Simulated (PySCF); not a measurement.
# Cl2FISi (SMILES F[Si](Cl)(Cl)I): levels of theory compared

We compute a comparison of 6 runs (HF/STO-3G, HF/3-21G, PBE/STO-3G, r2SCAN/STO-3G, PBE0/def2-SVP, MP2/def2-TZVP) of Cl2FISi. Input form: a Python script.

The calculation is run with PySCF 2.14.0.

### Step 1. The system as given

The species is Cl2FISi (5 atoms), typed as a singlet with charge 0. As SMILES, `F[Si](Cl)(Cl)I`. The coordinates come from a PBE0-D4/def2-TZVP relaxation.

Bond lengths: F1–Si2 1.579 Å, Si2–Cl3 2.020 Å, Si2–Cl4 2.020 Å, Si2–I5 2.401 Å. Angles: F1–Si2–Cl3 107.9°, F1–Si2–Cl4 107.9°, F1–Si2–I5 108.6°, Cl3–Si2–Cl4 109.9°, Cl3–Si2–I5 111.2°, Cl4–Si2–I5 111.2°.

### Step 2. Energy and forces at HF/STO-3G (run 1)

Input file start.xyz:

```xyz
5
Cl2FISi
F      0.806200    -0.496700     1.372800
Si     0.023600    -0.092300     0.062800
Cl    -1.953200    -0.173400     0.471700
Cl     0.484000    -1.436000    -1.374000
I      0.689300     2.124700    -0.574800
```

Input file run.py:

```python
from pyscf import gto

mol = gto.M(
    atom='start.xyz',
    max_memory=1860,
    basis='sto-3g',
    verbose=4,
)

calc0 = mol.RHF()
calc0.conv_tol = 1e-10
calc0.kernel()
if not calc0.converged:
    calc0 = calc0.newton().run(calc0.mo_coeff, calc0.mo_occ)

etot = calc0.e_tot
print('E(%s) = %.9f' % ('HF', etot))
grad = calc0.nuc_grad_method().kernel()
calc0.analyze()
```

Command:

```sh
$ OMP_NUM_THREADS=1 python run.py
```

The program printed:

```text
PySCF version 2.14.0

[INPUT] num. atoms = 5
[INPUT] num. electrons = 110
[INPUT] charge = 0
[INPUT] spin (= nelec alpha-beta = 2S) = 0
[INPUT] symmetry False subgroup None
[INPUT] Mole.unit = angstrom
[INPUT] Symbol           X                Y                Z      unit          X                Y                Z       unit  Magmom
[INPUT]  1 F      0.806200000000  -0.496700000000   1.372800000000 AA    1.523497201624  -0.938626966071   2.594216023803 Bohr   0.0
[INPUT]  2 Si     0.023600000000  -0.092300000000   0.062800000000 AA    0.044597536540  -0.174421721297   0.118674800623 Bohr   0.0
[INPUT]  3 Cl    -1.953200000000  -0.173400000000   0.471700000000 AA   -3.691013066500  -0.327678510000   0.891383812957 Bohr   0.0
[INPUT]  4 Cl     0.484000000000  -1.436000000000  -1.374000000000 AA    0.914627444289  -2.713646714875  -2.596483695152 Bohr   0.0
[INPUT]  5 I      0.689300000000   2.124700000000  -0.574800000000 AA    1.302588217663   4.015101096863  -1.086214576400 Bohr   0.0

[... 62 lines left out ...]
Two-electron Coulomb Energy =         4118.435880026067025
[... 7 lines left out ...]
MO #5   energy= -168.483822005025  occ= 2
[... 5 lines left out ...]
MO #11  energy= -32.5827977905669  occ= 2
[... 5 lines left out ...]
MO #17  energy= -23.3986497980104  occ= 2
[... 5 lines left out ...]
MO #23  energy= -7.83094412192465  occ= 2
[... 5 lines left out ...]
MO #29  energy= -5.20509420429769  occ= 2
[... 5 lines left out ...]
MO #35  energy= -2.01008313961044  occ= 2
[... 5 lines left out ...]
MO #41  energy= -1.08743630433225  occ= 2
[... 5 lines left out ...]
MO #47  energy= -0.54268806692174  occ= 2
[... 5 lines left out ...]
MO #53  energy= -0.379814978917689 occ= 2
[... 5 lines left out ...]
MO #59  energy= 0.438168569903139  occ= 0
[... 28 lines left out ...]
pop of  3 Cl 2px          1.99996
pop of  3 Cl 2py          1.99984
pop of  3 Cl 2pz          1.99982
pop of  3 Cl 3px          1.92974
pop of  3 Cl 3py          1.71686
pop of  3 Cl 3pz          1.69794
pop of  4 I 1s            2.00000
pop of  4 I 2s            2.00000
pop of  4 I 3s            1.99997
pop of  4 I 4s            2.00000
pop of  4 I 5s            1.92009
pop of  4 I 2px           2.00000
pop of  4 I 2py           2.00000
pop of  4 I 2pz           2.00000
pop of  4 I 3px           2.00000
pop of  4 I 3py           1.99997
pop of  4 I 3pz           2.00000
pop of  4 I 4px           1.99998
pop of  4 I 4py           1.99986
pop of  4 I 4pz           1.99999
pop of  4 I 5px           1.90605
pop of  4 I 5py           1.33915
pop of  4 I 5pz           1.92429
pop of  4 I 3dxy          2.00000
pop of  4 I 3dyz          2.00000
pop of  4 I 3dz^2         2.00000
pop of  4 I 3dxz          2.00000
pop of  4 I 3dx2-y2       2.00000
pop of  4 I 4dxy          1.99971
pop of  4 I 4dyz          1.99973
pop of  4 I 4dz^2         1.99981
pop of  4 I 4dxz          1.99997
pop of  4 I 4dx2-y2       1.99946
 ** Mulliken atomic charges  **
charge of    0F =     -0.22046
charge of    1Si =      0.84630
charge of    2Cl =     -0.26889
charge of    3Cl =     -0.26892
charge of    4I =     -0.08803
Dipole moment(X, Y, Z, Debye):  0.85810,  0.49661,  0.79415
```

It took 7.8 s on 1 thread of Intel Xeon at 2.70GHz, shared host; peak memory 0.13 GiB.

### Step 3. Energy and forces at HF/3-21G (run 2)

Input file run.py:

```python
# F[Si](Cl)(Cl)I
import pyscf.grad
from pyscf import gto

mol = gto.Mole()
mol.atom = [
    ('F', (0.806200, -0.496700, 1.372800)),
    ('Si', (0.023600, -0.092300, 0.062800)),
    ('Cl', (-1.953200, -0.173400, 0.471700)),
    ('Cl', (0.484000, -1.436000, -1.374000)),
    ('I', (0.689300, 2.124700, -0.574800)),
]
mol.verbose = 4
mol.basis = '3-21g'
mol.max_memory = 1860
mol.spin = 0
mol.charge = 0
mol.build()

mf = mol.RHF()
mf.conv_tol = 1e-10
mf.kernel()
if not mf.converged:
    mf = mf.newton().run(mf.mo_coeff, mf.mo_occ)

e_tot = mf.e_tot
print('E = %.10f Eh' % e_tot)
grad = mf.Gradients().kernel()
dip = mf.dip_moment()
pop, q = mf.mulliken_pop()
```

Command:

```sh
$ OMP_NUM_THREADS=1 python run.py
```

The program printed:

```text
PySCF version 2.14.0

[INPUT] num. atoms = 5
[INPUT] num. electrons = 110
[INPUT] charge = 0
[INPUT] spin (= nelec alpha-beta = 2S) = 0
[INPUT] symmetry False subgroup None
[INPUT] Mole.unit = angstrom
[INPUT] Symbol           X                Y                Z      unit          X                Y                Z       unit  Magmom
[INPUT]  1 F      0.806200000000  -0.496700000000   1.372800000000 AA    1.523497201624  -0.938626966071   2.594216023803 Bohr   0.0
[INPUT]  2 Si     0.023600000000  -0.092300000000   0.062800000000 AA    0.044597536540  -0.174421721297   0.118674800623 Bohr   0.0
[INPUT]  3 Cl    -1.953200000000  -0.173400000000   0.471700000000 AA   -3.691013066500  -0.327678510000   0.891383812957 Bohr   0.0
[INPUT]  4 Cl     0.484000000000  -1.436000000000  -1.374000000000 AA    0.914627444289  -2.713646714875  -2.596483695152 Bohr   0.0
[INPUT]  5 I      0.689300000000   2.124700000000  -0.574800000000 AA    1.302588217663   4.015101096863  -1.086214576400 Bohr   0.0

[... 46 lines left out ...]
converged SCF energy = -8188.3503232993
[... 12 lines left out ...]
Dipole moment(X, Y, Z, Debye):  0.39673,  1.27276, -0.34588
[... 46 lines left out ...]
pop of  3 Cl 4px          0.86170
pop of  3 Cl 4py          0.76653
pop of  3 Cl 4pz          0.78165
pop of  4 I 1s            1.99988
pop of  4 I 2s            1.99994
pop of  4 I 3s            1.99656
pop of  4 I 4s            1.99920
pop of  4 I 5s            0.94922
pop of  4 I 6s            1.05250
pop of  4 I 2px           1.99936
pop of  4 I 2py           1.99924
pop of  4 I 2pz           1.99937
pop of  4 I 3px           1.99903
pop of  4 I 3py           1.99879
pop of  4 I 3pz           1.99903
pop of  4 I 4px           1.98933
pop of  4 I 4py           1.98466
pop of  4 I 4pz           1.98949
pop of  4 I 5px           0.95629
pop of  4 I 5py           0.77958
pop of  4 I 5pz           0.96309
pop of  4 I 6px           0.90837
pop of  4 I 6py           0.52675
pop of  4 I 6pz           0.93502
pop of  4 I 3dxy          1.99986
pop of  4 I 3dyz          1.99990
pop of  4 I 3dz^2         1.99993
pop of  4 I 3dxz          1.99998
pop of  4 I 3dx2-y2       1.99984
pop of  4 I 4dxy          1.99924
pop of  4 I 4dyz          1.99942
pop of  4 I 4dz^2         1.99962
pop of  4 I 4dxz          1.99989
pop of  4 I 4dx2-y2       1.99917
 ** Mulliken atomic charges  **
charge of    0F =     -0.44644
charge of    1Si =      1.21962
charge of    2Cl =     -0.37580
charge of    3Cl =     -0.37583
charge of    4I =     -0.02155
```

Run time: 6.3 s. Hardware: 1 thread of Intel Xeon at 2.70GHz, shared host; peak memory 0.16 GiB.

Runs 3 to 5 aren't shown in full; the table further down has their settings and results.

### Step 4. Energy and gradient at MP2/def2-TZVP (core potential) (run 6)

Input file input.py:

```python
import pyscf.grad
from pyscf import gto, scf, mp

system = gto.M(
    atom=[
    ('F', (0.806200, -0.496700, 1.372800)),
    ('Si', (0.023600, -0.092300, 0.062800)),
    ('Cl', (-1.953200, -0.173400, 0.471700)),
    ('Cl', (0.484000, -1.436000, -1.374000)),
    ('I', (0.689300, 2.124700, -0.574800)),
],
    basis='def2-tzvp',
    spin=0,
    max_memory=1860,
    ecp={'I': 'def2-svp'},
    verbose=4,
)

myscf = scf.RHF(system)
myscf.conv_tol = 1e-10
myscf.kernel()
if not myscf.converged:
    myscf = myscf.newton().run(myscf.mo_coeff, myscf.mo_occ)

pt = mp.MP2(myscf, frozen=20).run()
e_final = pt.e_tot
print('E = %.10f Eh' % e_final)
grad = pt.Gradients().kernel()
myscf.analyze()
```

Command:

```sh
$ OMP_NUM_THREADS=1 python input.py
```

The program printed:

```text
PySCF version 2.14.0

[INPUT] num. atoms = 5
[INPUT] num. electrons = 82
[INPUT] charge = 0
[INPUT] spin (= nelec alpha-beta = 2S) = 0
[INPUT] symmetry False subgroup None
[INPUT] Mole.unit = angstrom
[INPUT] Symbol           X                Y                Z      unit          X                Y                Z       unit  Magmom
[INPUT]  1 F      0.806200000000  -0.496700000000   1.372800000000 AA    1.523497201624  -0.938626966071   2.594216023803 Bohr   0.0
[INPUT]  2 Si     0.023600000000  -0.092300000000   0.062800000000 AA    0.044597536540  -0.174421721297   0.118674800623 Bohr   0.0
[INPUT]  3 Cl    -1.953200000000  -0.173400000000   0.471700000000 AA   -3.691013066500  -0.327678510000   0.891383812957 Bohr   0.0
[INPUT]  4 Cl     0.484000000000  -1.436000000000  -1.374000000000 AA    0.914627444289  -2.713646714875  -2.596483695152 Bohr   0.0
[INPUT]  5 I      0.689300000000   2.124700000000  -0.574800000000 AA    1.302588217663   4.015101096863  -1.086214576400 Bohr   0.0

[... 82 lines left out ...]
MO #6   energy= -10.5897247453176  occ= 2
[... 16 lines left out ...]
MO #23  energy= -2.30222132884657  occ= 2
[... 16 lines left out ...]
MO #40  energy= -0.403250862489521 occ= 2
[... 16 lines left out ...]
MO #57  energy= 0.385572873422454  occ= 0
[... 16 lines left out ...]
MO #74  energy= 0.776656436513101  occ= 0
[... 16 lines left out ...]
MO #91  energy= 1.16226593629958   occ= 0
[... 16 lines left out ...]
MO #108 energy= 1.646333869769     occ= 0
[... 16 lines left out ...]
MO #125 energy= 2.27388887605213   occ= 0
[... 16 lines left out ...]
MO #142 energy= 2.80178503904961   occ= 0
[... 16 lines left out ...]
MO #159 energy= 3.78944897456331   occ= 0
[... 16 lines left out ...]
MO #176 energy= 9.17652993849448   occ= 0
[... 17 lines left out ...]
WARN: Weak orthogonality for localized orbitals 1.4588419463822225e-09
[... 162 lines left out ...]
pop of  4 I 7pz           0.03987
pop of  4 I 8px           0.07731
pop of  4 I 8py           0.00332
pop of  4 I 8pz           0.00185
pop of  4 I 4dxy          1.42761
pop of  4 I 4dyz          1.42788
pop of  4 I 4dz^2         1.42766
pop of  4 I 4dxz          1.42847
pop of  4 I 4dx2-y2       1.99402
pop of  4 I 5dxy          0.44073
pop of  4 I 5dyz          0.45212
pop of  4 I 5dz^2         0.45896
pop of  4 I 5dxz          0.43788
pop of  4 I 5dx2-y2       0.00526
pop of  4 I 6dxy          0.13103
pop of  4 I 6dyz          0.11804
pop of  4 I 6dz^2         0.11265
pop of  4 I 6dxz          0.12964
pop of  4 I 6dx2-y2       0.00875
pop of  4 I 4f-3          0.00006
pop of  4 I 4f-2          0.00003
pop of  4 I 4f-1          0.00005
pop of  4 I 4f+0          0.00003
pop of  4 I 4f+1          0.00001
pop of  4 I 4f+2          0.00004
pop of  4 I 4f+3          0.00006
pop of  4 I 5f-3          0.00036
pop of  4 I 5f-2          0.00015
pop of  4 I 5f-1          0.00025
pop of  4 I 5f+0          0.00018
pop of  4 I 5f+1          0.00003
pop of  4 I 5f+2          0.00030
pop of  4 I 5f+3          0.00029
 ** Mulliken atomic charges  **
charge of    0F =     -0.57565
charge of    1Si =      0.05993
charge of    2Cl =     -0.31356
charge of    3Cl =     -0.31351
charge of    4I =      1.14278
Dipole moment(X, Y, Z, Debye): -0.16907,  0.55169, -0.59971
```

It took 6.6 min on 1 thread of Intel Xeon at 2.70GHz, shared host; peak memory 2.9 GiB.

### Step 5. Overview of the runs

| run | level | integration grid | core potential | frozen core orbitals | energy (Eh) | dipole moment (D) of the reference | HOMO energy (eV) | LUMO energy (eV) | wall time |
| --- | --- | --- | --- | --- | --- | --- | --- | --- | --- |
| 1 | HF/STO-3G | – | – | – | -8143.666447 | 1.27 | -8.85 | 5.33 | 7.8 s |
| 2 | HF/3-21G | – | – | – | -8188.350323 | 1.38 | -11.35 | 1.45 | 6.3 s |
| 3 | PBE/STO-3G | 5 | – | – | -8146.609597 | 1.60 | -4.85 | 0.39 | 23 s |
| 4 | r2SCAN/STO-3G | 5 | – | – | -8148.038982 | 1.51 | -5.19 | 0.61 | 43 s |
| 5 | PBE0/def2-SVP (core potential) | 5 | def2-svp | – | -1606.673829 | 0.74 | -8.28 | -1.09 | 56 s |
| 6 | MP2/def2-TZVP (core potential) | – | def2-svp | 20 | -1605.556942 | 0.83 | -10.90 | 2.33 | 6.6 min |

### Step 6. Results

```
                                           quantity           value
                                run 6: total energy  -1605.55694 Eh
        run 6: dipole moment (Hartree–Fock density)          0.83 D
         run 6: HOMO energy (Hartree–Fock orbitals)       -10.90 eV
         run 6: LUMO energy (Hartree–Fock orbitals)         2.33 eV
       run 6: HOMO–LUMO gap (Hartree–Fock orbitals)        13.23 eV
run 6: correlation energy (20 core orbitals frozen)     -1222.7 mEh
                    run 6: largest force on an atom      0.178 eV/Å
```

Among the runs that give it from their own density at one geometry, the dipole moment runs from 0.74 D (PBE0/def2-SVP) to 1.60 D (PBE/STO-3G). Basis or surroundings differ between these two runs. Among the runs that give it from their own density at one geometry, the HOMO–LUMO gap runs from 5.23 eV (PBE/STO-3G) to 14.17 eV (HF/STO-3G). Exact exchange widens orbital gaps. Totals of different functionals can't be ranked against each other. All runs together took 8.9 min, the longest 6.6 min.
